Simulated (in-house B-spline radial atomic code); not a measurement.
# Rg: excited configurations, part 2 of 2

Wanted: excitation energies of Rg as differences of total energies (ΔSCF).

Calculated with an in-house B-spline radial atomic code; scalar-relativistic (X2C) M06-2X, spin-polarised. Wanted: excitation energies of Rg as differences of total energies (ΔSCF). The steps go on from the part before.

## Step 7: Configuration [Xe] 4f14 5d10 5f14 6s2 6p5 6d10 7s1 8s1

Settings, as recorded:

```ini
Z = 111
electrons = 111.0
configuration = [Xe] 4f14 5d10 5f14 6s2 6p5 6d10 7s1 8s1
hamiltonian = x2c
method = m062x
spin_polarised = True
nucleus = fermi
rms_radius = 6.0522139476378785
mass_number = 282
atomic_mass = 282.169343
speed_of_light = 137.035999084
exact_exchange = averaged over the configuration
```

From the record:

```text
{
  "status": "converged",
  "scf [iteration, energy, orbital gradient]": [
    [1, -45891.2336792, 0.375],
    [2, -45891.2662053, 0.0603],
    [3, -45891.2749611, 0.0232],
    [4, -45891.2771158, 0.0115],
    [5, -45891.2770524, 0.0134],
    [6, -45891.2772975, 0.0121],
    [7, -45891.2774947, 0.00293],
    [8, -45891.2775402, 0.00225],
    [9, -45891.2775763, 0.0017],
    [10, -45891.2775927, 0.00228],
    [11, -45891.2776225, 0.000878],
    [12, -45891.2776274, 0.00072],
    [13, -45891.2776128, 0.00184],
    [14, -45891.2775693, 0.00399],
    [15, -45891.2775789, 0.00306],
    [16, -45891.2776095, 0.00238],
    [17, -45890.9754909, 0.142],
    [18, -45890.9433627, 0.144],
    [19, -45891.2776126, 0.00265],
    [20, -45891.2776315, 0.00114],
    [21, -45891.277631, 0.00122],
    [22, -45891.2776354, 0.000524],
    [23, -45891.2776385, 0.000713],
    [24, -45891.2776408, 0.000526],
    [25, -45891.2776416, 0.00024],
    [26, -45891.2776416, 0.000258],
    [27, -45891.2776418, 0.0002],
    [28, -45891.277642, 3.48e-05],
    [29, -45891.277642, 1.49e-05],
    [30, -45891.277642, 1.55e-05],
    [31, -45891.277642, 1.12e-05],
    [32, -45891.277642, 1.56e-06],
    [33, -45891.277642, 6.25e-07]
  ],
  "energy [hartree]": {"total": -45891.277642, "kinetic": 64842.3969966, "nuclear": -126536.807376, "coulomb": 16510.814484, "exact_exchange": -372.069356314, "xc": -335.612390017},
  "orbitals [hartree, bohr; first row names the columns]": [
    ["name", "occ", "eps", "<r>"],
    ["1s up", 1.0, -6872.2938, 0.0089258],
    ["1s down", 1.0, -6872.2844, 0.0089258],
    ["2s up", 1.0, -1394.3359, 0.040648],
    ["2s down", 1.0, -1394.3303, 0.040648],
    ["2p up", 3.0, -1073.3615, 0.040822],
    ["2p down", 3.0, -1073.3554, 0.040822],
    ["3s up", 1.0, -374.41189, 0.10847],
    ["3s down", 1.0, -374.40517, 0.10847],
    ["3p up", 3.0, -288.30015, 0.11684],
    ["3p down", 3.0, -288.29361, 0.11684],
    ["3d up", 5.0, -227.72222, 0.10936],
    ["3d down", 5.0, -227.71895, 0.10936],
    ["4s up", 1.0, -107.25563, 0.23319],
    ["4s down", 1.0, -107.24611, 0.23319],
    ["4p up", 3.0, -79.122983, 0.25888],
    ["4p down", 3.0, -79.113365, 0.25889],
    ["4d up", 5.0, -56.336431, 0.2697],
    ["4d down", 5.0, -56.330282, 0.2697],
    ["5s up", 1.0, -28.06956, 0.46166],
    ["5s down", 1.0, -28.054033, 0.46177],
    ["5p up", 3.0, -18.527864, 0.5295],
    ["5p down", 3.0, -18.512953, 0.5298],
    ["4f up", 7.0, -36.028036, 0.25644],
    ["4f down", 7.0, -36.023878, 0.25643],
    ["5d up", 5.0, -10.274835, 0.60481],
    ["5d down", 5.0, -10.261701, 0.6045],
    ["5f up", 7.0, -2.9402652, 0.73069],
    ["5f down", 7.0, -2.9230166, 0.73025],
    ["6s up", 1.0, -5.3796757, 0.95349],
    ["6s down", 1.0, -5.306784, 0.95414],
    ["6p up", 3.0, -2.7393644, 1.181],
    ["6p down", 2.0, -2.7143707, 1.1764],
    ["6d up", 5.0, -0.61340927, 1.7195],
    ["6d down", 5.0, -0.56711059, 1.73],
    ["7s up", 1.0, -0.58418978, 2.3586],
    ["8s up", 1.0, -0.08823821, 7.3406]
  ],
  "sum_r [bohr^k]": {"-1": 1237.845, "1": 65.78722, "2": 127.98},
  "energy_minus_base [hartree]": 2.33879966
}
```

Run time: 2.3 s. Hardware: 1 thread, shared host.

## Step 8: [Rn] 5f13 6d10 7s2

Settings: those of step 7 with these lines changed.

```diff
@@ -2,3 +2,3 @@
 electrons = 111.0
-configuration = [Xe] 4f14 5d10 5f14 6s2 6p5 6d10 7s1 8s1
+configuration = [Rn] 5f13 6d10 7s2
 hamiltonian = x2c
```

From the record:

```text
{
  "status": "converged",
  "warnings": ["restarted with heavier damping"],
  "scf [iteration, energy, orbital gradient]": [
    [1, -45891.4618455, 0.375],
    [2, -45891.5005152, 0.0073],
    [3, -45891.5019534, 0.00459],
    [4, -45891.50245, 0.00417],
    [5, -45891.5026324, 0.00404],
    [6, -45891.5027072, 0.00384],
    [7, -45891.5027434, 0.00364],
    [8, -45891.502765, 0.00346],
    [9, -45891.5027804, 0.00332],
    [10, -45891.5027931, 0.0032],
    [11, -45891.5028043, 0.00308],
    [12, -45891.5028144, 0.00295],
    [13, -45891.5028237, 0.00281],
    [14, -45891.5028321, 0.00265],
    [15, -45891.5028397, 0.00248],
    [16, -45891.5028465, 0.00236],
    [17, -45891.5028681, 0.00212],
    [18, -45891.5028893, 0.00133],
    [19, -45891.5029055, 0.000954],
    [20, -45891.5029074, 0.000709],
    [21, -45891.5027656, 0.00376],
    [22, -45891.5028427, 0.00378],
    [23, -45891.5027241, 0.00412],
    [24, -45891.5028226, 0.00337],
    [25, -45891.5028974, 0.00146],
    [26, -45891.5028707, 0.00328],
    [27, -45891.5028746, 0.00308],
    [28, -45891.5028822, 0.00236],
    [29, -45891.5029094, 0.000311],
    [30, -45891.5029089, 0.00059],
    [31, -45891.5029092, 0.00043],
    [32, -45891.5029076, 0.00102],
    [33, -45891.5029095, 0.000142],
    [34, -45891.5029095, 5.93e-05],
    [35, -45891.5029095, 5.57e-06],
    [36, -45891.5029095, 5.31e-06],
    [37, -45891.5029095, 7.83e-07]
  ],
  "energy [hartree]": {"total": -45891.5029095, "kinetic": 64846.2425328, "nuclear": -126542.690314, "coulomb": 16512.469465, "exact_exchange": -371.928012002, "xc": -335.596581129},
  "orbitals [hartree, bohr; first row names the columns]": [
    ["name", "occ", "eps", "<r>"],
    ["1s up", 1.0, -6872.2564, 0.0089258],
    ["1s down", 1.0, -6872.2565, 0.0089258],
    ["2s up", 1.0, -1394.347, 0.040649],
    ["2s down", 1.0, -1394.3463, 0.040649],
    ["2p up", 3.0, -1073.3728, 0.040823],
    ["2p down", 3.0, -1073.3719, 0.040823],
    ["3s up", 1.0, -374.46682, 0.10848],
    ["3s down", 1.0, -374.45724, 0.10847],
    ["3p up", 3.0, -288.35613, 0.11684],
    ["3p down", 3.0, -288.34436, 0.11684],
    ["3d up", 5.0, -227.77865, 0.10936],
    ["3d down", 5.0, -227.76378, 0.10936],
    ["4s up", 1.0, -107.29915, 0.23318],
    ["4s down", 1.0, -107.2902, 0.23318],
    ["4p up", 3.0, -79.16314, 0.25886],
    ["4p down", 3.0, -79.154164, 0.25886],
    ["4d up", 5.0, -56.375931, 0.26967],
    ["4d down", 5.0, -56.3662, 0.26965],
    ["5s up", 1.0, -28.095515, 0.4614],
    ["5s down", 1.0, -28.064515, 0.46129],
    ["5p up", 3.0, -18.541346, 0.52877],
    ["5p down", 3.0, -18.499474, 0.52874],
    ["4f up", 7.0, -36.074475, 0.25637],
    ["4f down", 7.0, -36.057061, 0.25652],
    ["5d up", 5.0, -10.267813, 0.60284],
    ["5d down", 5.0, -10.209507, 0.60298],
    ["6s up", 1.0, -5.2640593, 0.94783],
    ["6s down", 1.0, -5.2463013, 0.94786],
    ["6p up", 3.0, -2.5810487, 1.1718],
    ["6p down", 3.0, -2.5626645, 1.1732],
    ["5f up", 7.0, -2.8963012, 0.72283],
    ["5f down", 6.0, -2.8661623, 0.72352],
    ["6d up", 5.0, -0.42375305, 1.7392],
    ["6d down", 5.0, -0.41408686, 1.7509],
    ["7s up", 1.0, -0.40372732, 2.489],
    ["7s down", 1.0, -0.40417965, 2.4901]
  ],
  "sum_r [bohr^k]": {"-1": 1237.903, "1": 61.54759, "2": 78.14845},
  "energy_minus_base [hartree]": 2.1135321
}
```

Run time: 7.1 s. Hardware: 1 thread, shared host.

## Step 9: All configurations in order

This closing draws on all 2 parts.

| net move | configuration | 2|M_S|+1 | energy above the reference (eV) | largest <r> (bohr) |
| --- | --- | --- | --- | --- |
| 6d → 7p | [Rn] 5f14 6d9 7s1 7p1 | 4 | 5.308 | 3.92 |
| 7s → 8s | [Rn] 5f14 6d10 8s1 | 2 | 8.961 | 7.38 |
| 5f → 7s | [Rn] 5f13 6d10 7s2 | 2 | 57.512 | 2.49 |
| 6p → 8s | [Xe] 4f14 5d10 5f14 6s2 6p5 6d10 7s1 8s1 | 4 | 63.642 | 7.34 |
| 5f → 8s | [Rn] 5f13 6d10 7s1 8s1 | 4 | 66.963 | 7.34 |
| 5d → 8s | [Xe] 4f14 5d9 5f14 6s2 6p6 6d10 7s1 8s1 | 4 | 266.13 | 7.34 |

**Reading.** The lowest of them is 6d → 7p at 5.308 eV and the highest 5d → 8s at 266.13 eV. 4 of them lie more than 60 % above minus the reference's highest level (8.850 eV), in the range where a state can decay by emitting an electron. The reference has 2|M_S|+1 = 2; 4 of the configurations differ from it in spin. These are spherical averages at the typed spins, not spectroscopic levels.

Members of this set that are not shown: 6 did not converge.
